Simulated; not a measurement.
# SrW3: one candidate structure, part 2 of 3

Where does SrW3 go from the start given, BiF3 (D0_3) type (Fm-3m, No. 225)?

DFT PBE, scalar-relativistic, plane waves, PAW. The steps go on from the part before.

### Step 4. The relaxation

File input.yaml:

```yaml
crystal:
  lattice:
    - [0.0, 3.3411491662, 3.3411491662]
    - [3.3411491662, 0.0, 3.3411491662]
    - [3.3411491662, 3.3411491662, 0.0]
  atoms:
    - { symbol: Sr, position: [0.0, 0.0, 0.0] }
    - { symbol: W, position: [0.5, 0.5, 0.5] }
    - { symbol: W, position: [0.25, 0.25, 0.25] }
    - { symbol: W, position: [0.75, 0.75, 0.75] }
basis:
  ecutwfc: 420
kpoints:
  mp_grid: { grid: [12, 12, 12] }
hamiltonian:
  xc: pbe
scf:
  occupations: { method: gaussian, width: 0.1 }
output:
  forces: true
  stress: true
  eigenvalues: true
relax:
  adjacent_minimum: "off"
  f_tol: 0.01
  max_steps: 80
  cell: { stress_tol: 0.05 }
```

The run is started by

```bash
$ dft run input.yaml --threads 1 --pin off --max-ram 2560MiB --backend cpu --events-out ev --progress --plain --runs-dir out
```

Standard output:

```text
Warning: RAYON_NUM_THREADS=1 ignored (pool sized by the plan → 1); use --threads N
Engine: dft, aarch64-unknown-linux-gnu
Pseudopotentials: kind: paw
Pseudopotential: Sr, paw, valence charge 10, recommended cutoff 420 eV (normal), Sr.paw
Pseudopotential: W, paw, valence charge 14, recommended cutoff 420 eV (normal), W.paw
Functional definition: PBE
  parameter kappa = 0.804
  parameter beta = 0.06672455060314922
  exchange = pbe_x(kappa = kappa, mu = beta*pi^2/3)
  correlation = pbe_c(beta = beta)
Crystal: 4 atoms, lattice volume = 74.596 Å³
Basis set: ecut = 420 eV, 1459 PW (Γ), exchange–correlation on 64×64×64 points (8 copies of the dense FFT grid, shifted against one another)
Bands: 32, of which v1, the nominal top of the filled ones, is band 26 counted from 1 (25 counted from 0)
Symmetry: 48 space group operations
Space group: Fm-3m (ITA 225), of the structure as read, at distance tolerance 4.2e-5 Å
k-points: 72 of 1728
Non-local potential: Sr, projectors of the file, l = 0: 3, l = 1: 2, l = 2: 2
Non-local potential: W, projectors of the file, l = 0: 3, l = 1: 2, l = 2: 2, l = 3: 1
PAW form: soft (Blöchl's): semilocal exchange-correlation on the pseudo side does not see the compensation charge
PAW one-centre angular grid: Sr, 110 points (default); XC on 64 Gauss nodes
PAW one-centre angular grid: W, 590 points (default); XC on 64 Gauss nodes
Initial density: superposition of atomic densities (neutral atoms: chi_scale 0, normalization atom), corrected by the library's trained network
Initial wavefunctions: pseudopotential atomic-orbital guess
Functional: x = pbe(κ = 0.804, μ = 0.2195149727645171), c = pbe(β = 0.06672455060314922)
SCF iter   1: F=—  HF=-34693.637884 eV  |F-HF|=—  |Δ(HF+E_count)|=         —  Δρ=7.53e-3  dr2=4.36e-2  ethr=1.77e-3  ⟨swp⟩=6.5  Hψ=11650  notcnv=0
preconditioner: auto → Kerker (q_TF=auto, 2.569 Å⁻¹)  [metal: Δε(μ)=0.021 eV  Ē_g=7.179 eV  σ=0.100 eV  W_gap=0.12  n_scr=14 (ndim 8)  ℏωp=21.9 eV  f_vac=0.000  D(μ)=4.27/eV (n_scr^D=50)]
SCF iter   2: F=—  HF=-34693.633205 eV  |F-HF|=—  |Δ(HF+E_count)|=   4.68e-3  Δρ=4.04e-3  dr2=9.82e-3  ethr=8.39e-5  ⟨swp⟩=1.0  Hψ=2883  notcnv=0
SCF iter   3: F=—  HF=-34693.631954 eV  |F-HF|=—  |Δ(HF+E_count)|=   1.25e-3  Δρ=5.79e-4  dr2=1.56e-4  ethr=1.89e-5  ⟨swp⟩=2.0  Hψ=2784  notcnv=0
SCF iter   4: F=—  HF=-34693.631946 eV  |F-HF|=—  |Δ(HF+E_count)|=   8.43e-6  Δρ=9.38e-5  dr2=4.99e-6  ethr=3.01e-7  ⟨swp⟩=2.7  Hψ=3724  notcnv=0
SCF iter   5: F=—  HF=-34693.631953 eV  |F-HF|=—  |Δ(HF+E_count)|=   7.28e-6  Δρ=1.50e-5  dr2=1.62e-7  ethr=9.59e-9  ⟨swp⟩=2.6  Hψ=3721  notcnv=0
SCF iter   6: F=-34693.631953 eV  HF=-34693.631953 eV  |F-HF|=1.94e-9  |Δ(HF+E_count)|=   1.06e-8  Δρ=3.47e-6  dr2=6.92e-9  ethr=1.92e-10  ⟨swp⟩=7.4  Hψ=9830  notcnv=0
SCF 1 converged in 6 iterations: F = -34693.631953 eV  dr2 = 6.92e-9
relax step   1: F+E_penalty+E_count = -34693.63195314 eV  Δ(F+E_penalty+E_count) = +0.000e0 eV  max|allowed force component| = 2.313e-17 eV/Å  Δτ_max = 0.0000 Å  P = -0.263 GPa  Ω = 74.596 Å³  (6 SCF iters, dr2 threshold 1.00e-7 eV, accepted)
Crystal: 4 atoms, lattice volume = 74.141 Å³
Initial density: handed on by an earlier stage of this run
Initial wavefunctions: those handed on with the density
iter 1 solved again at ethr=1.05e-7 eV; its pass at ethr=3.10e-3 eV (dr2=5.48e-5 eV) is discarded
SCF iter   1: F=—  HF=-34693.631429 eV  |F-HF|=—  |Δ(HF+E_count)|=         —  Δρ=2.97e-4  dr2=7.01e-5  ethr=1.05e-7  ⟨swp⟩=3.1  Hψ=12254  notcnv=0
preconditioner: auto → Kerker (q_TF=auto, 2.572 Å⁻¹)  [metal: Δε(μ)=0.013 eV  Ē_g=7.178 eV  σ=0.100 eV  W_gap=0.07  n_scr=14 (ndim 8)  ℏωp=22.0 eV  f_vac=0.000  D(μ)=4.20/eV (n_scr^D=50)]
SCF iter   2: F=—  HF=-34693.631426 eV  |F-HF|=—  |Δ(HF+E_count)|=   3.49e-6  Δρ=1.69e-4  dr2=2.14e-5  ethr=1.05e-7  ⟨swp⟩=1.1  Hψ=2312  notcnv=0
SCF iter   3: F=—  HF=-34693.631422 eV  |F-HF|=—  |Δ(HF+E_count)|=   3.68e-6  Δρ=1.65e-5  dr2=2.01e-7  ethr=4.12e-8  ⟨swp⟩=2.0  Hψ=3189  notcnv=0
iter 4 did not close the SCF: its close was put off for the readings that it lacked (scf_convergence_deferred on its scf_iter line)
SCF iter   4: F=-34693.631422 eV  HF=-34693.631422 eV  |F-HF|=8.66e-9  |Δ(HF+E_count)|=   1.50e-8  Δρ=3.85e-6  dr2=1.46e-8  ethr=3.87e-10  ⟨swp⟩=2.0  Hψ=2989  notcnv=0
iter 5 did not close the SCF: its close was put off for the readings that it lacked (scf_convergence_deferred on its scf_iter line)
SCF iter   5: F=-34693.631422 eV  HF=-34693.631422 eV  |F-HF|=4.00e-10  |Δ(HF+E_count)|=   2.72e-9  Δρ=9.23e-7  dr2=8.16e-10  ethr=2.81e-11  ⟨swp⟩=2.0  Hψ=3245  notcnv=0
SCF iter   6: F=-34693.631422 eV  HF=-34693.631422 eV  |F-HF|=2.18e-11  |Δ(HF+E_count)|=  1.46e-10  Δρ=2.14e-7  dr2=3.45e-11  ethr=1.57e-12  ⟨swp⟩=1.0  Hψ=5856  notcnv=0
SCF 2 converged in 6 iterations: F = -34693.631422 eV  dr2 = 3.45e-11
relax step   2: F+E_penalty+E_count = -34693.63142219 eV  Δ(F+E_penalty+E_count) = +5.310e-4 eV  max|allowed force component| = 5.089e-17 eV/Å  Δτ_max = 0.0000 Å  P = +0.719 GPa  Ω = 74.141 Å³  energy of the carried Pulay correction = +1.097e-4 eV  (6 SCF iters, dr2 threshold 1.73e-7 eV, rejected (line search))
Crystal: 4 atoms, lattice volume = 74.474 Å³
iter 1 solved again at ethr=5.77e-8 eV; its pass at ethr=3.10e-3 eV (dr2=3.00e-5 eV) is discarded
SCF iter   1: F=—  HF=-34693.632084 eV  |F-HF|=—  |Δ(HF+E_count)|=         —  Δρ=2.18e-4  dr2=3.82e-5  ethr=5.77e-8  ⟨swp⟩=3.0  Hψ=11950  notcnv=0
preconditioner: auto → Kerker (q_TF=auto, 2.570 Å⁻¹)  [metal: Δε(μ)=0.014 eV  Ē_g=7.159 eV  σ=0.100 eV  W_gap=0.08  n_scr=14 (ndim 8)  ℏωp=21.9 eV  f_vac=0.000  D(μ)=4.22/eV (n_scr^D=50)]
SCF iter   2: F=—  HF=-34693.632085 eV  |F-HF|=—  |Δ(HF+E_count)|=   1.08e-6  Δρ=1.24e-4  dr2=1.16e-5  ethr=5.77e-8  ⟨swp⟩=1.1  Hψ=2316  notcnv=0
SCF iter   3: F=—  HF=-34693.632087 eV  |F-HF|=—  |Δ(HF+E_count)|=   1.24e-6  Δρ=1.21e-5  dr2=1.08e-7  ethr=2.24e-8  ⟨swp⟩=2.0  Hψ=3189  notcnv=0
SCF iter   4: F=—  HF=-34693.632084 eV  |F-HF|=—  |Δ(HF+E_count)|=   2.76e-6  Δρ=2.82e-6  dr2=7.87e-9  ethr=2.07e-10  ⟨swp⟩=2.0  Hψ=2990  notcnv=0
SCF iter   5: F=—  HF=-34693.632084 eV  |F-HF|=—  |Δ(HF+E_count)|=   1.41e-9  Δρ=6.78e-7  dr2=4.46e-10  ethr=1.51e-11  ⟨swp⟩=2.0  Hψ=3240  notcnv=0
SCF iter   6: F=-34693.632084 eV  HF=-34693.632084 eV  |F-HF|=7.28e-12  |Δ(HF+E_count)|=  8.73e-11  Δρ=1.58e-7  dr2=1.90e-11  ethr=1.00e-12  ⟨swp⟩=5.0  Hψ=8861  notcnv=0
SCF 3 converged in 6 iterations: F = -34693.632084 eV  dr2 = 1.90e-11
relax step   3: F+E_penalty+E_count = -34693.63208386 eV  Δ(F+E_penalty+E_count) = -1.307e-4 eV  max|allowed force component| = 9.888e-17 eV/Å  Δτ_max = 0.0000 Å  P = -0.002 GPa  Ω = 74.474 Å³  energy of the carried Pulay correction = +2.943e-5 eV  (6 SCF iters, accepted)
Initial wavefunctions: pseudopotential atomic-orbital guess (no wavefunctions were taken with the density)
iter 1 solved again at ethr=2.43e-8 eV; its pass at ethr=3.10e-3 eV (dr2=1.27e-5 eV) is discarded
SCF iter   1: F=—  HF=-34693.632048 eV  |F-HF|=—  |Δ(HF+E_count)|=         —  Δρ=3.39e-6  dr2=1.22e-9  ethr=2.43e-8  ⟨swp⟩=4.1  Hψ=19161  notcnv=0
preconditioner: auto → Kerker (q_TF=auto, 2.570 Å⁻¹)  [metal: Δε(μ)=0.014 eV  Ē_g=7.160 eV  σ=0.100 eV  W_gap=0.08  n_scr=14 (ndim 8)  ℏωp=21.9 eV  f_vac=0.000  D(μ)=4.22/eV (n_scr^D=50)]
SCF iter   2: F=—  HF=-34693.632054 eV  |F-HF|=—  |Δ(HF+E_count)|=   5.85e-6  Δρ=1.82e-6  dr2=3.67e-10  ethr=2.34e-12  ⟨swp⟩=3.4  Hψ=5115  notcnv=0
iter 3 did not close the SCF: its close was put off for the readings that it lacked (scf_convergence_deferred on its scf_iter line)
SCF iter   3: F=-34693.632054 eV  HF=-34693.632054 eV  |F-HF|=7.28e-12  |Δ(HF+E_count)|=  1.16e-10  Δρ=1.28e-7  dr2=5.95e-12  ethr=1.00e-12  ⟨swp⟩=2.1  Hψ=4185  notcnv=0
iter 4 did not close the SCF: its close was put off for the readings that it lacked (scf_convergence_deferred on its scf_iter line)
SCF iter   4: F=-34693.632054 eV  HF=-34693.632054 eV  |F-HF|=0.00e0  |Δ(HF+E_count)|=    0.00e0  Δρ=4.34e-8  dr2=8.48e-13  ethr=1.00e-12  ⟨swp⟩=1.0  Hψ=2304  notcnv=0
iter 5 did not close the SCF: its close was put off for the readings that it lacked (scf_convergence_deferred on its scf_iter line)
SCF iter   5: F=-34693.632054 eV  HF=-34693.632054 eV  |F-HF|=7.28e-12  |Δ(HF+E_count)|=    0.00e0  Δρ=5.30e-9  dr2=2.16e-14  ethr=1.00e-12  ⟨swp⟩=1.0  Hψ=2304  notcnv=0
iter 6 did not close the SCF: its close was put off for the readings that it lacked (scf_convergence_deferred on its scf_iter line)
SCF iter   6: F=-34693.632054 eV  HF=-34693.632054 eV  |F-HF|=2.18e-11  |Δ(HF+E_count)|=  7.28e-12  Δρ=1.52e-9  dr2=2.19e-15  ethr=1.00e-12  ⟨swp⟩=1.0  Hψ=2304  notcnv=0
SCF iter   7: F=-34693.632054 eV  HF=-34693.632054 eV  |F-HF|=0.00e0  |Δ(HF+E_count)|=  7.28e-12  Δρ=5.62e-10  dr2=3.13e-16  ethr=1.00e-12  ⟨swp⟩=1.0  Hψ=4896  notcnv=0
SCF 4 converged in 7 iterations: F = -34693.632054 eV  dr2 = 3.13e-16
relax step   4: F+E_penalty+E_count = -34693.63205376 eV  Δ(F+E_penalty+E_count) = +3.009e-5 eV  max|allowed force component| = 1.527e-16 eV/Å  Δτ_max = 0.0000 Å  P = -0.002 GPa  Ω = 74.474 Å³  stress off target by 1.88e-3 GPa  SCF on the basis re-selected at this cell (its energy is not comparable with the rows above)  (7 SCF iters)
basis re-selected at this cell: Δ(F+E_penalty+E_count) = +3.009e-5 eV, ΔP = +0.000 GPa vs the last step (what re-selecting the basis moved, of the pressure what is left beyond the Pulay correction that the steps carried, after the strain that the cell walked since its last selection, with what the two solves' SCF thresholds leave and, on support functions, any second-order correction that the steps lacked; it is no measure of the basis error at this ecutwfc). This SCF's stress stands 1.88e-3 GPa from its target on what of the cell is left free (relax.cell.stress_tol is 5.00e-2 GPa) and its largest allowed force component is 1.53e-16 eV/Å (relax.f_tol is 1.00e-2 eV/Å): within both
SCF converged after 7 iterations
Free energy (F): -34693.632054 eV
Harris-Foulkes:  -34693.632054 eV  (|F-HF|=0.00e0)
Internal energy: -34693.610945 eV  (E = F + TS)
E sigma→0 (E₀):  -34693.621499 eV
Entropy (-TS):   -0.021109 eV (-5.277 meV/atom)
Fermi energy:    17.840571 eV
--- Per-component energies (eV) ---
  E_band       = -402.508747
  E_kinetic    = 1593.855471
  E_local      = -2665.767477  (includes V_loc(G=0)·N_el)
  E_nonlocal   = 208.255788
  E_hartree    = 876.136066
  E_xc         = -972.010000
  E_vxc        = -875.987662  (∫ρ·V_xc dr)
  E_paw        = -28382.180233  (= ΣΔE_a)
  E_vpaw       = -415.136822  (= ΣTr[D̂ρ^β])
  E_aug_tail   = -0.000177  (compensation charges beyond the density's cutoff)
  E_ewald      = -5351.900383
  E_smearing   = -0.021109  (= −TS)
  E_closure    = 0.000000  (closes the sum)
  Σ components = -34693.632054   (vs F -34693.632054, Δ=0.00e0)
--- Forces (eV/Å), atoms counted from 1 ---
  atom   1  Sr    -0.00000000     0.00000000    -0.00000000
  atom   2  W      0.00000000    -0.00000000     0.00000000
  atom   3  W     -0.00000000    -0.00000000    -0.00000000
  atom   4  W      0.00000000     0.00000000     0.00000000
  max |Σ_I F_I| component: 5.55e-17 eV/Å
--- Stress (GPa, compression-positive) ---
       -0.001881      -0.000000      -0.000000
       -0.000000      -0.001881      -0.000000
       -0.000000      -0.000000      -0.001881
  P = ⅓ Tr σ = -0.0019 GPa (-0.019 kbar)
--- Band table (eV; the first three rows and the last of 72) ---
  k-point 0: bands = ["-55.8326", "-55.8020", "-55.7232", "-20.1651", "-20.1651", "-20.1651", "-20.1044", "-20.1044", "-20.1044", "-19.7780", "-19.7780", "-19.7780", "-15.7519", "1.8002", "1.8002", "1.8002", "10.6843", "13.9591", "13.9591", "16.2661", "16.2661", "16.2661", "16.6781", "16.6781", "16.6781", "18.5387", "18.5387", "18.5387", "20.3598", "20.3598", "20.8221", "20.8221"]
  k-point 1: bands = ["-55.8316", "-55.8022", "-55.7240", "-20.1798", "-20.1731", "-20.1731", "-20.0977", "-20.0977", "-20.0850", "-19.7845", "-19.7767", "-19.7767", "-15.7492", "1.7904", "1.8003", "1.8003", "10.8099", "14.0345", "14.0345", "15.9943", "16.1968", "16.1968", "16.7276", "16.7276", "16.7393", "18.4891", "18.4891", "18.5992", "20.3211", "20.3211", "20.8306", "20.8306"]
  k-point 2: bands = ["-55.8289", "-55.8028", "-55.7261", "-20.1988", "-20.1897", "-20.1897", "-20.0847", "-20.0847", "-20.0555", "-19.7999", "-19.7731", "-19.7731", "-15.7418", "1.7653", "1.8008", "1.8008", "11.1679", "14.2542", "14.2542", "15.5551", "16.0739", "16.0739", "16.6335", "16.7926", "16.7926", "18.3230", "18.3230", "18.7608", "20.2441", "20.2441", "20.8523", "20.8523"]
  k-point 71: bands = ["-55.8079", "-55.8079", "-55.7420", "-20.3326", "-20.1985", "-20.1985", "-20.1257", "-19.9855", "-19.9851", "-19.7979", "-19.7979", "-19.7511", "-15.7051", "1.7491", "1.7491", "1.8230", "13.6248", "14.0529", "14.0529", "15.2529", "16.1940", "16.4573", "16.4573", "17.1908", "17.1908", "17.5153", "17.6883", "17.8512", "20.0100", "20.0662", "20.0662", "20.4307"]
--- Relaxed structure (3 steps of the walk, 2 accepted, 1 SCFs on fresh bases) ---
  F+E_penalty+E_count = -34693.63205376 eV   max|allowed force component| = 1.527e-16 eV/Å   (the final SCF, on the basis selected at the relaxed cell)
  cell:  # Å, volume = 74.4740 Å³
    - [2.3884556404198083e-35, 3.3393213427515875, 3.3393213427515875]
    - [3.3393213427515875, 2.7069163924757825e-35, 3.3393213427515875]
    - [3.3393213427515875, 3.3393213427515875, 3.184607520559744e-36]
  atoms:
    - { symbol: Sr, position: [-6.346307176610933e-36, -8.121256065421919e-37, 7.34196730650887e-36] }
    - { symbol: W, position: [0.49999999999999994, 0.49999999999999994, 0.49999999999999994] }
    - { symbol: W, position: [0.24999999999999997, 0.24999999999999997, 0.24999999999999997] }
    - { symbol: W, position: [0.75, 0.75, 0.75] }
```

Wall time 40 s (1 thread of Arm Neoverse V2, shared host); peak memory 0.42 GiB.

Step by step:

```csv
step,E - E(step 1) (eV/cell),largest force component (eV/Å),pressure (GPa),volume (Å³)
1,0.0000,0.0000,-0.26,74.60
2,0.0005,0.0000,0.72,74.14
3,-0.0001,0.0000,0.00,74.47
4,-0.0001,0.0000,0.00,74.47
```

Step 1 is the start. Step 4 repeats the geometry before it on a plane-wave basis chosen anew for that cell, so its energy need not be comparable with the rows above. Step 2 was tried and not accepted.

Lengths and angles in the start's conventional setting:

|  | before | after | change |
| --- | --- | --- | --- |
| a (Å) | 6.682 | 6.679 | -0.1 % |
| b (Å) | 6.682 | 6.679 | -0.1 % |
| c (Å) | 6.682 | 6.679 | -0.1 % |
| volume (Å³/atom) | 18.65 | 18.62 | -0.2 % |
| shortest distance (Å) | 2.894 | 2.892 | -0.1 % |
| space group (0.01 Å) | Fm-3m | Fm-3m | same |

Forces and stress were held to the start's 48 operations: a distortion of lower symmetry was not tested.

### Step 5. Reference for the rattle test

File input.yaml:

```yaml
crystal:
  lattice:
    - [0.0, -3.3393213428, -3.3393213428]
    - [-3.3393213428, 0.0, -3.3393213428]
    - [3.3393213428, 3.3393213428, -6.6786426855]
  atoms:
    - { symbol: Sr, position: [1.0, 1.0, 0.0] }
    - { symbol: Sr, position: [0.5, 0.5, 0.5] }
    - { symbol: W, position: [0.25, 0.25, 0.25] }
    - { symbol: W, position: [0.75, 0.75, 0.75] }
    - { symbol: W, position: [0.625, 0.625, 0.125] }
    - { symbol: W, position: [0.125, 0.125, 0.625] }
    - { symbol: W, position: [0.875, 0.875, 0.375] }
    - { symbol: W, position: [0.375, 0.375, 0.875] }
basis:
  ecutwfc: 420
kpoints:
  mp_grid: { grid: [6, 6, 6] }
hamiltonian:
  xc: pbe
scf:
  occupations: { method: gaussian, width: 0.1 }
output:
  forces: true
  stress: true
  eigenvalues: true
```

The run is started by

```bash
$ dft run input.yaml --threads 1 --pin off --max-ram 2560MiB --backend cpu --events-out ev --progress --plain --runs-dir out
```

Standard output, shortened:

```text
[...]
SCF converged after 6 iterations
Free energy (F): -69387.265536 eV
[...]
E sigma→0 (E₀):  -69387.241776 eV
Entropy (-TS):   -0.047520 eV (-5.940 meV/atom)
Fermi energy:    17.837836 eV
[...]
--- Forces (eV/Å), atoms counted from 1 ---
  atom   1  Sr    -0.00000000    -0.00000000     0.00000000
  atom   2  Sr    -0.00000000    -0.00000000     0.00000000
  atom   3  W      0.00000000     0.00000000     0.00000000
[...]
  atom   5  W     -0.00716194    -0.00716194     0.00716194
  atom   6  W     -0.00716194    -0.00716194     0.00716194
  atom   7  W      0.00716194     0.00716194    -0.00716194
  atom   8  W      0.00716194     0.00716194    -0.00716194
[...]
--- Stress (GPa, compression-positive) ---
        0.047769       0.038884      -0.038884
        0.038884       0.047769      -0.038884
       -0.038884      -0.038884       0.047769
  P = ⅓ Tr σ = 0.0478 GPa (0.478 kbar)
--- Band table (eV; the first three rows and the last of 32) ---
[...]
```

It took 17 s on 1 thread of Arm Neoverse V2, shared host; peak memory 0.51 GiB.

The cell is 2 times the relaxed one, so that distortions of longer period can show.

(Part 2 of 3 ends here.)
